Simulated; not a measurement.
# Ta6Tl2S (element-swapped structure): how the settings move a single-point run, part 2 of 2

Question: which choices in the input matter for Ta6Tl2S (element-swapped structure)?

Reference level DFT r2SCAN, plane waves, PAW, scalar-relativistic, no spin polarisation. Earlier steps stand in the parts before.

## (5) Variant: mp_grid.grid [3, 3, 3], hubbard.sites [{species: Ta, l: d, u_eff: 5.0}], hubbard.double_counting fll

Contents of input.yaml:

```yaml
crystal:
  lattice:
    - [0.0, 4.509147, 4.509147]
    - [4.509147, 0.0, 4.509147]
    - [4.509147, 4.509147, 0.0]
  atoms:
    - { symbol: S, position: [0.0, 0.0, 0.0] }
    - { symbol: Tl, position: [0.25, 0.25, 0.25] }
    - { symbol: Tl, position: [0.75, 0.75, 0.75] }
    - { symbol: Ta, position: [0.755, 0.245, 0.245] }
    - { symbol: Ta, position: [0.245, 0.755, 0.245] }
    - { symbol: Ta, position: [0.245, 0.755, 0.755] }
    - { symbol: Ta, position: [0.755, 0.245, 0.755] }
    - { symbol: Ta, position: [0.245, 0.245, 0.755] }
    - { symbol: Ta, position: [0.755, 0.755, 0.245] }
  symmetry: { tolerance: 0.0003 }
kpoints:
  mp_grid: { grid: [3, 3, 3], shift: [0, 0, 0] }
magnetization:
  spin_polarized: false
scf:
  occupations: { method: cold, width: 0.0167 }
hamiltonian:
  pseudopotentials: { kind: paw }
  xc: r2scan
  hubbard: { sites: [{ species: Ta, l: d, u_eff: 5.0 }], double_counting: fll }
basis:
  ecutwfc: 500
output:
  forces: true
  stress: true
  eigenvalues: true
```

Run with:

```bash
> dft run input.yaml --threads 1 --pin off --max-ram 2560MiB --backend cpu --events-out ev --progress --plain --runs-dir out
```

The program printed:

```text
Warning: RAYON_NUM_THREADS=1 ignored (pool sized by the plan → 1); use --threads N
S: projections on atomic orbitals take those of the free atom [Ne] 3s2 3p4, of charge +0.00 (hamiltonian.pseudopotentials.projection_atoms); the dataset's partial waves leave at most 1.6e-7 of an orbital's norm unspanned inside its sphere
Tl: projections on atomic orbitals take those of the free atom [Xe 4f14] 5d10 6s2 6p1, of charge +0.00 (hamiltonian.pseudopotentials.projection_atoms); the dataset's partial waves leave at most 3.0e-5 of an orbital's norm unspanned inside its sphere
Ta: projections on atomic orbitals take those of the free atom [Kr 4d10 4f14] 5s2 5p6 5d3 6s2, of charge +0.00 (hamiltonian.pseudopotentials.projection_atoms); the dataset's partial waves leave at most 6.0e-5 of an orbital's norm unspanned inside its sphere
Engine: dft, x86_64-unknown-linux-gnu
Pseudopotentials: kind: paw
Pseudopotential: S, paw, valence charge 6, recommended cutoff 500 eV (meta_gga), S.paw
Pseudopotential: Tl, paw, valence charge 13, recommended cutoff 500 eV (meta_gga), Tl.paw
Pseudopotential: Ta, paw, valence charge 13, recommended cutoff 500 eV (meta_gga), Ta.paw
Functional definition: r2SCAN
  parameter k0 = 0.174
  parameter k1 = 0.065
  parameter a1 = 4.9479
  exchange = r2scan_x(k0 = k0, k1 = k1, a1 = a1)
  correlation = r2scan_c
Crystal: 9 atoms, lattice volume = 183.364 Å³
Basis set: ecut = 500 eV, 4645 PW (Γ), exchange–correlation on 192×192×192 points (64 copies of the dense FFT grid, shifted against one another)
Bands: 66, of which v1, the nominal top of the filled ones, is band 55 counted from 1 (54 counted from 0)
Symmetry: 48 space group operations
Space group: Fm-3m (ITA 225), of the structure as read, at distance tolerance 1.7e-3 Å
k-points: 4 of 27
Non-local potential: S, projectors of the file, l = 0: 2, l = 1: 2, l = 2: 2
Non-local potential: Tl, projectors of the file, l = 0: 2, l = 1: 2, l = 2: 2, l = 3: 1
Non-local potential: Ta, projectors of the file, l = 0: 3, l = 1: 2, l = 2: 2, l = 3: 1
PAW form: soft (Blöchl's): semilocal exchange-correlation on the pseudo side does not see the compensation charge
PAW frozen core: S, regenerated for the run's functional (the file was generated under x = pbe(κ = 0.804, μ = 0.2195149727645171), c = pbe(β = 0.06672455060314922))
PAW frozen core: Tl, regenerated for the run's functional (the file was generated under x = pbe(κ = 0.804, μ = 0.2195149727645171), c = pbe(β = 0.06672455060314922))
PAW frozen core: Ta, regenerated for the run's functional (the file was generated under x = pbe(κ = 0.804, μ = 0.2195149727645171), c = pbe(β = 0.06672455060314922))
PAW one-centre angular grid: S, 302 points (default); XC on 160 Gauss nodes
PAW one-centre angular grid: Tl, 590 points (default); XC on 160 Gauss nodes
PAW one-centre angular grid: Ta, 590 points (default); XC on 160 Gauss nodes
Initial density: superposition of atomic densities (chi_scale 0.1, normalization cell, long waves of neutral atoms under a Hubbard term (reshape's long-wave potential 0.01 eV rms, cloud 2.75 Å wide))
Initial wavefunctions: pseudopotential atomic-orbital guess
Functional: x = r2scan, c = r2scan; τ floored in thin density (d = 2e-4 eV/Å³)
iter 1 solved again at ethr=2.90e-3 eV; its pass at ethr=3.10e-3 eV (dr2=3.18e0 eV) is discarded
SCF iter   1: F=—  HF=-83445.261428 eV  |F-HF|=—  |Δ(HF+E_count)|=         —  Δρ=4.01e-2  dr2=3.20e0  dr2_τ=2.00e-1  ethr=2.90e-3  ⟨swp⟩=1.0  Hψ=1376  notcnv=0
preconditioner: auto → Resta (q_TF=auto, 2.506 Å⁻¹)  ε∞=7.8  [insulator: Δε(μ)=0.136 eV  Ē_g=8.254 eV  σ=0.017 eV  W_gap=0.62  n_scr=58 (ndim 8)  ℏωp=21.6 eV  f_vac=0.000  D(μ)=26.68/eV (n_scr^D=410)  ε∞_Penn≈7.8]
SCF iter   2: F=—  HF=-83447.105152 eV  |F-HF|=—  |Δ(HF+E_count)|=    1.84e0  S|Δr|=    0.00e0  Δρ=2.51e-2  dr2=9.84e-1  dr2_τ=6.69e-2  ethr=2.90e-3  ⟨swp⟩=3.5  Hψ=557  notcnv=0  defer=3
SCF iter   3: F=—  HF=-83448.592064 eV  |F-HF|=—  |Δ(HF+E_count)|=    1.49e0  S|Δr|=    0.00e0  Δρ=8.85e-3  dr2=1.29e-1  dr2_τ=8.10e-3  ethr=8.94e-4  ⟨swp⟩=4.2  Hψ=697  notcnv=0  defer=20
SCF iter   4: F=—  HF=-83448.718929 eV  |F-HF|=—  |Δ(HF+E_count)|=   1.27e-1  S|Δr|=    0.00e0  Δρ=3.58e-3  dr2=1.54e-2  dr2_τ=1.94e-3  ethr=1.17e-4  ⟨swp⟩=3.2  Hψ=416  notcnv=0  defer=20
SCF iter   5: F=—  HF=-83448.744515 eV  |F-HF|=—  |Δ(HF+E_count)|=   2.56e-2  S|Δr|=    0.00e0  Δρ=1.51e-3  dr2=3.36e-3  dr2_τ=4.50e-4  ethr=1.40e-5  ⟨swp⟩=3.0  Hψ=404  notcnv=0  defer=24
SCF iter   6: F=—  HF=-83448.748009 eV  |F-HF|=—  |Δ(HF+E_count)|=   3.49e-3  S|Δr|=    0.00e0  Δρ=4.51e-4  dr2=3.46e-4  dr2_τ=1.99e-5  ethr=3.05e-6  ⟨swp⟩=3.8  Hψ=591  notcnv=0  defer=20
SCF iter   7: F=—  HF=-83448.748409 eV  |F-HF|=—  |Δ(HF+E_count)|=   4.00e-4  S|Δr|=    0.00e0  Δρ=1.13e-4  dr2=2.59e-5  dr2_τ=2.27e-6  ethr=3.15e-7  ⟨swp⟩=2.8  Hψ=519  notcnv=0  defer=20
SCF iter   8: F=—  HF=-83448.748214 eV  |F-HF|=—  |Δ(HF+E_count)|=   1.94e-4  S|Δr|=    0.00e0  Δρ=3.05e-5  dr2=1.49e-6  dr2_τ=7.18e-8  ethr=2.35e-8  ⟨swp⟩=2.0  Hψ=373  notcnv=0  defer=20
SCF iter   9: F=-83448.748216 eV  HF=-83448.748216 eV  |F-HF|=3.61e-9  |Δ(HF+E_count)|=   1.97e-6  S|Δr|=    0.00e0  Δρ=5.61e-6  dr2=7.90e-8  dr2_τ=2.82e-9  ethr=9.09e-11  ⟨swp⟩=13.5  Hψ=1509  notcnv=0
SCF 1 converged in 9 iterations: F = -83448.748216 eV  dr2 = 7.90e-8
SCF converged after 9 iterations
Stability not checked: this state was not tested for a lower state beside it, because cold or Methfessel-Paxton smearing, or corrected tetrahedra, fill the levels in a way that the test cannot read (fill_not_monotonic; see scf.lower_state_search)
Free energy (F): -83448.748216 eV
Harris-Foulkes:  -83448.748216 eV  (|F-HF|=3.61e-9)
Internal energy: -83448.746699 eV  (E = F + TS)
E sigma→0 (E₀):  -83448.747711 eV
Entropy (-TS):   -0.001517 eV (-0.169 meV/atom)
Fermi energy:    15.651814 eV
--- Per-component energies (eV) ---
  E_band       = -847.272988
  E_kinetic    = 2988.231143
  E_local      = -5708.048556  (includes V_loc(G=0)·N_el)
  E_nonlocal   = 746.117896
  E_hartree    = 2029.322622
  E_xc         = -1750.963149
  E_vxc        = -1736.069376  (∫ρ·V_xc dr)
  E_hubbard    = 33.022230  (on-site DFT+U / exact-exchange correction)
  E_vhub       = 5.981066  (the Hubbard potential's part of the band-sum identity)
  E_paw        = -71538.068323  (= ΣΔE_a)
  E_vpaw       = -1298.221605  (= ΣTr[D̂ρ^β])
  E_aug_tail   = 0.000519  (compensation charges beyond the density's cutoff)
  E_vtau       = 96.086007  (kinetic-family band-sum trace: ∫τ·v_τ [+ j·A + Jᵃ·Aᵃ] dr)
  E_ewald      = -10245.793154
  E_core_change = -2.567926  (= ΣΔE_core)
  E_smearing   = -0.001517  (= −TS)
  E_closure    = 0.000000  (closes the sum)
  Σ components = -83448.748216   (vs F -83448.748216, Δ=0.00e0)
--- Forces (eV/Å), atoms counted from 1 ---
  atom   1  S     -0.00000000    -0.00000000     0.00000000
  atom   2  Tl    -0.00000000     0.00000000     0.00000000
  atom   3  Tl    -0.00000000    -0.00000000     0.00000000
  atom   4  Ta     4.99866479     0.00000000    -0.00000000
  atom   5  Ta    -0.00000000     4.99866479     0.00000000
  atom   6  Ta    -4.99866479    -0.00000000    -0.00000000
  atom   7  Ta     0.00000000    -4.99866479    -0.00000000
  atom   8  Ta     0.00000000     0.00000000     4.99866479
  atom   9  Ta     0.00000000    -0.00000000    -4.99866479
  max |Σ_I F_I| component: 3.55e-15 eV/Å
--- Stress (GPa, compression-positive) ---
       -0.043613       0.000000       0.000000
        0.000000      -0.043613       0.000000
        0.000000       0.000000      -0.043613
  P = ⅓ Tr σ = -0.0436 GPa (-0.436 kbar)
--- Band table (eV) ---
  k-point 0: bands = ["-54.7723", "-54.7428", "-54.7428", "-54.7428", "-54.7302", "-54.7302", "-21.2693", "-20.9150", "-20.9150", "-20.9150", "-20.7076", "-20.7076", "-20.7076", "-20.5777", "-20.5777", "-20.5015", "-20.5015", "-20.5015", "-20.4371", "-20.4371", "-20.4371", "-20.3682", "-20.3682", "-20.3682", "-1.5180", "3.5347", "3.5347", "3.5347", "3.5793", "3.5793", "3.6366", "3.6366", "3.6366", "3.7679", "3.7679", "6.3605", "7.1915", "7.1915", "7.1915", "8.7928", "12.4423", "12.4423", "12.4423", "12.8503", "12.8503", "13.6851", "13.7019", "13.7019", "13.7019", "14.3940", "14.3940", "14.3940", "14.9208", "14.9208", "14.9208", "16.0165", "16.0165", "16.0165", "17.9018", "17.9018", "18.6672", "18.7993", "18.7993", "18.7993", "19.3174", "19.4170"]
  k-point 1: bands = ["-54.7659", "-54.7490", "-54.7401", "-54.7401", "-54.7326", "-54.7326", "-21.1894", "-20.9465", "-20.8418", "-20.8418", "-20.6758", "-20.6758", "-20.6713", "-20.6155", "-20.6155", "-20.5386", "-20.5386", "-20.5229", "-20.4716", "-20.4387", "-20.4387", "-20.4026", "-20.4026", "-20.3991", "-1.4226", "3.5856", "3.5856", "3.5990", "3.6257", "3.6257", "3.6445", "3.6530", "3.6530", "3.7375", "3.7375", "6.4013", "7.3555", "7.3555", "7.5569", "8.6201", "12.0132", "12.5048", "12.5048", "12.5081", "12.7490", "12.7490", "13.1416", "13.1416", "13.4900", "14.4494", "14.5978", "14.5978", "14.8451", "14.8451", "15.6559", "16.0463", "16.0463", "16.0964", "17.2917", "17.2917", "17.8137", "18.2376", "18.5822", "18.5822", "18.7977", "18.8302"]
  k-point 2: bands = ["-54.7644", "-54.7434", "-54.7432", "-54.7432", "-54.7369", "-54.7293", "-21.1622", "-20.8782", "-20.8782", "-20.8443", "-20.7057", "-20.6834", "-20.6298", "-20.6298", "-20.5783", "-20.5205", "-20.5205", "-20.5203", "-20.5070", "-20.4578", "-20.4578", "-20.4449", "-20.4449", "-20.3685", "-1.3985", "3.5695", "3.6188", "3.6217", "3.6217", "3.6473", "3.6473", "3.6473", "3.6708", "3.7067", "3.7757", "6.6000", "7.2068", "7.2068", "8.0412", "8.6587", "10.7785", "12.2236", "12.2236", "12.5551", "12.8284", "12.8284", "13.3780", "13.8029", "14.1715", "14.4987", "14.4987", "14.5251", "14.9332", "14.9332", "15.1082", "15.5890", "16.0365", "16.0365", "16.9529", "17.5197", "17.7495", "17.7495", "17.8708", "18.1428", "18.3257", "18.5141"]
  k-point 3: bands = ["-54.7608", "-54.7491", "-54.7429", "-54.7406", "-54.7340", "-54.7319", "-21.1231", "-20.9127", "-20.8391", "-20.8104", "-20.6829", "-20.6585", "-20.6519", "-20.6391", "-20.6205", "-20.5299", "-20.5220", "-20.5105", "-20.4995", "-20.4980", "-20.4536", "-20.4484", "-20.4349", "-20.4015", "-1.3663", "3.6079", "3.6246", "3.6363", "3.6419", "3.6495", "3.6526", "3.6676", "3.6694", "3.7280", "3.7309", "6.7754", "6.9531", "7.3660", "8.3329", "8.5514", "10.7277", "11.6272", "11.9696", "12.4690", "12.8808", "12.9785", "13.6717", "13.7144", "14.0731", "14.2550", "14.3371", "14.6616", "14.9324", "14.9460", "15.4582", "16.1356", "16.1496", "16.3099", "16.6094", "16.9756", "17.0304", "17.7160", "17.8756", "17.9297", "18.2083", "18.5501"]
Occupation matrices written to <dir>
```

Wall time 12 s (1 thread of AMD EPYC 7R13 (Zen 3), shared host); peak memory 1 GiB.

Changing the k-point mesh and Hubbard U moves the energy by +3.80 eV/atom, and the pressure goes from -5.1 to 0.0 GPa and the largest force goes from 4.51 to 5.00 eV/Å. The U term adds an energy of its own, so the shift says nothing about which run is better.

## (6) Changing settings: dispersion d3bj

Contents of input.yaml:

```yaml
crystal:
  lattice:
    - [0.0, 4.509147, 4.509147]
    - [4.509147, 0.0, 4.509147]
    - [4.509147, 4.509147, 0.0]
  atoms:
    - { symbol: S, position: [0.0, 0.0, 0.0] }
    - { symbol: Tl, position: [0.25, 0.25, 0.25] }
    - { symbol: Tl, position: [0.75, 0.75, 0.75] }
    - { symbol: Ta, position: [0.755, 0.245, 0.245] }
    - { symbol: Ta, position: [0.245, 0.755, 0.245] }
    - { symbol: Ta, position: [0.245, 0.755, 0.755] }
    - { symbol: Ta, position: [0.755, 0.245, 0.755] }
    - { symbol: Ta, position: [0.245, 0.245, 0.755] }
    - { symbol: Ta, position: [0.755, 0.755, 0.245] }
  symmetry: { tolerance: 0.0003 }
kpoints:
  mp_grid: { grid: [4, 4, 4], shift: [0, 0, 0] }
magnetization:
  spin_polarized: false
scf:
  occupations: { method: cold, width: 0.0167 }
hamiltonian:
  pseudopotentials: { kind: paw }
  xc: r2scan
  dispersion: d3bj
basis:
  ecutwfc: 500
output:
  forces: true
  stress: true
  eigenvalues: true
  write_density: true
  write_potential: true
  elf: true
  volumetric_format: npy
```

Run with:

```bash
> dft run input.yaml --threads 1 --pin off --max-ram 2560MiB --backend cpu --events-out ev --progress --plain --runs-dir out
```

The program printed, cut to the lines that bear on the results:

```text
Warning: the engine holds no damping parameters fitted to this dispersion correction and functional, so the run takes those fitted to r2scan beside the three-body term, which d3bj leaves out (hamiltonian.dispersion, under Limitations)
Warning: RAYON_NUM_THREADS=1 ignored (pool sized by the plan → 1); use --threads N
[...]
Pseudopotentials: kind: paw
Pseudopotential: S, paw, valence charge 6, recommended cutoff 500 eV (meta_gga), S.paw
Pseudopotential: Tl, paw, valence charge 13, recommended cutoff 500 eV (meta_gga), Tl.paw
Pseudopotential: Ta, paw, valence charge 13, recommended cutoff 500 eV (meta_gga), Ta.paw
Functional definition: r2SCAN
[...]
Crystal: 9 atoms, lattice volume = 183.364 Å³
Basis set: ecut = 500 eV, 4645 PW (Γ), exchange–correlation on 192×192×192 points (64 copies of the dense FFT grid, shifted against one another)
Bands: 66, of which v1, the nominal top of the filled ones, is band 55 counted from 1 (54 counted from 0)
Symmetry: 48 space group operations
[...]
Free energy (F): -83485.154544 eV
[...]
E sigma→0 (E₀):  -83485.154520 eV
Entropy (-TS):   -0.000071 eV (-0.008 meV/atom)
Fermi energy:    15.562041 eV
Step filling:    the computed levels leave a gap of 0.0294 eV = 1.8 smearing widths at the electron count; against every level under it full and every level over it empty, smearing changes F+E_penalty+E_count by +0.209 meV and its σ→0 estimate by +0.233 meV
[...]
--- Forces (eV/Å), atoms counted from 1 ---
  atom   1  S     -0.00000000    -0.00000000     0.00000000
  atom   2  Tl     0.00000000     0.00000000    -0.00000000
  atom   3  Tl     0.00000000     0.00000000     0.00000000
  atom   4  Ta     4.51493609    -0.00000000     0.00000000
  atom   5  Ta     0.00000000     4.51493609     0.00000000
  atom   6  Ta    -4.51493609     0.00000000    -0.00000000
  atom   7  Ta    -0.00000000    -4.51493609     0.00000000
  atom   8  Ta     0.00000000     0.00000000     4.51493609
[...]
--- Stress (GPa, compression-positive) ---
       -7.112142       0.000000       0.000000
        0.000000      -7.112142      -0.000000
        0.000000       0.000000      -7.112142
  P = ⅓ Tr σ = -7.1121 GPa (-71.121 kbar)
--- Band table (eV; the first three rows and the last of 8) ---
[...]
```

Wall time 14 s (1 thread of AMD EPYC 7R13 (Zen 3), shared host); peak memory 0.98 GiB.

The energy moves by -248.8 meV/atom, nearly all of it the dispersion term itself (-248.8 meV/atom); that offset belongs to the model and is no gain or loss of stability; the pressure goes from -5.1 to -7.1 GPa. The damping parameters are borrowed, as the log notes.

## (7) Side by side

What follows sums up all 2 parts.

```csv
run,ending,energy change,pressure (GPa),gap (eV),force (eV/Å),cycles,time
reference,converged,0,-5.1,0.00,4.51,7,14 s
"1: hubbard.sites [{species: Ta, l: d, u_eff: 5.0}], hubbard.double_counting fll, ecutwfc 29.4 Ry",converged,+3.81 eV/atom (U changed: no physical gain or loss),0.2,0.00,5.15,10,15 s
"2: pseudopotentials.kind nc, pseudopotentials.accuracy standard",converged,not comparable,-6.5,0.00,4.43,8,14 s
"3: mp_grid.grid [3, 3, 3], hubbard.sites [{species: Ta, l: d, u_eff: 5.0}], hubbard.double_counting fll",converged,+3.80 eV/atom (U changed: no physical gain or loss),0.0,0.00,5.00,9,12 s
4: dispersion d3bj,converged,-248.8 meV/atom (offset of the dispersion model),-7.1,0.00,4.51,7,14 s
```

Times don't compare one to one where runs were asked for different outputs or read a saved state (see the inputs); cycles may leave out searches for a lower state.

Residual by cycle in the longest SCF loop of each run; runs are numbered as in the table. The quantity is the density residual dr2, in eV.

```csv
cycle,reference,run 1,run 2,run 3,run 4
1,0.195,3.37,2.9,3.2,0.195
2,0.0433,1.03,1.05,0.984,0.0433
3,0.00336,0.0915,0.0318,0.129,0.00336
4,1.2e-4,0.00865,0.00109,0.0154,1.2e-4
5,8.4e-6,0.00315,1.3e-4,0.00336,8.4e-6
6,6.2e-7,5.0e-4,7.3e-6,3.5e-4,6.2e-7
7,3.1e-8,6.1e-5,3.4e-7,2.6e-5,3.1e-8
8,-,4.2e-6,1.6e-8,1.5e-6,-
9,-,2.5e-7,-,7.9e-8,-
10,-,6.9e-9,-,-,-
```

What this shows: Runs 1 and 2 ran under the cutoff that the potentials recommend, as the log warns, so basis error is mixed into their values, and swamps them where the cutoff is far short. A changed U is a change of model: its shifts are not errors of convergence.

The reference is no final answer either: its mesh is coarse for a cell with so small a gap or none; the cell is far from equilibrium (-5 GPa, forces up to 4.5 eV/Å), so its values aren't those of the relaxed material; the structure is made up and not relaxed.
